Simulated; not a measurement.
# GaNi: substituted relatives

Computed with an electronic-structure code (DFT PBE, scalar-relativistic, plane waves, PAW, unless a step's input says otherwise).

## (1) The starting structure

Symmetry: Pm-3m, No. 221, cubic system. The conventional cell has a = 2.918 Å, b = 2.918 Å, c = 2.918 Å, α = 90.00°, β = 90.00°, γ = 90.00°. Ga (site symmetry m-3m) has 8 Ni at 2.53 Å as nearest neighbours. Around Ni (site symmetry m-3m) lie 8 Ga at 2.53 Å.

Coordinates:

```
CELL_PARAMETERS angstrom
2.91810 0.00000 0.00000
0.00000 2.91810 0.00000
0.00000 0.00000 2.91810
ATOMIC_POSITIONS crystal
Ga 0.00000 0.00000 0.00000
Ni 0.50000 0.50000 0.50000
```

It goes back to a database entry, which need not be the stable form.

It is the result of an earlier relaxation at this level (volume 12.42 Å³/atom; gap on the mesh: none (metal)).

## (2) The substitution Ni → Co

The start of GaCo: fractional positions of relaxed GaNi, cell scaled by 1.005 to suit the new radii. Atoms that may carry a moment start with parallel spins.

## (3) Quick check of gap, pressure and forces (GaCo)

Contents of input.yaml:

```yaml
crystal:
  lattice:
    - [2.9338609666, 0.0, 0.0]
    - [0.0, 2.9338609666, 0.0]
    - [0.0, 0.0, 2.9338609666]
  atoms:
    - { symbol: Ga, position: [0.0, 0.0, 0.0] }
    - { symbol: Co, position: [0.5, 0.5, 0.5], spin: 3.0 }
basis:
  ecutwfc: 420
kpoints:
  mp_grid: { grid: [6, 6, 6] }
hamiltonian:
  xc: pbe
scf:
  occupations: { method: gaussian, width: 0.1 }
  lower_state_search: "off"
output:
  forces: true
  stress: true
  eigenvalues: true
  populations: true
magnetization:
  spin_polarized: true
```

What time and memory should one allow on 1 thread of an Arm CPU, shared host?

About 2.3 s, with a peak of 0.28 GiB.
